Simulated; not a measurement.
# BiF3: a trial structure relaxed, part 2 of 2

Where does BiF3 go from the start given, Cu3Au (L1_2) type (Pm-3m, No. 221)?

DFT PBE, scalar-relativistic, plane waves, PAW.

### 5 Results

This closing draws on all 2 parts. Changes of volume or cell count from the first structure of part 1.

Formation energies count from the elements, computed with the same settings in runs not shown here.

| quantity | value |
| --- | --- |
| cell | a = 3.645 Å, b = 3.645 Å, c = 3.645 Å, α = 90.00°, β = 90.00°, γ = 90.00° |
| space group | Pm-3m (No. 221) |
| volume | 12.11 Å³/atom |
| gap on the mesh | 2.41 eV |
| formation energy from the elements | -2.023 eV/atom |

The space group stayed Pm-3m, and from the first guess the volume went from 12.80 to 12.11 Å³/atom. With -2.02 eV/atom it lies under the elements, which doesn't yet make it stable against other compounds of them. Spin-orbit coupling is left out, which matters for the bands of Bi.

These are semilocal Kohn-Sham gaps, which aren't the measured quantity. Such gaps usually fall short of the measured ones; spin-orbit coupling, left out here, narrows gaps with Bi, so the two errors partly cancel.

Wall times with 4 atoms in the input: PBE single point, 1.7 s; PBE cell relaxation (2 runs), 9.2 to 11 s each. They ran on one thread of Arm Neoverse V1. Each time covers all that its run computed. The hosts were shared with other jobs. The program was a development build.
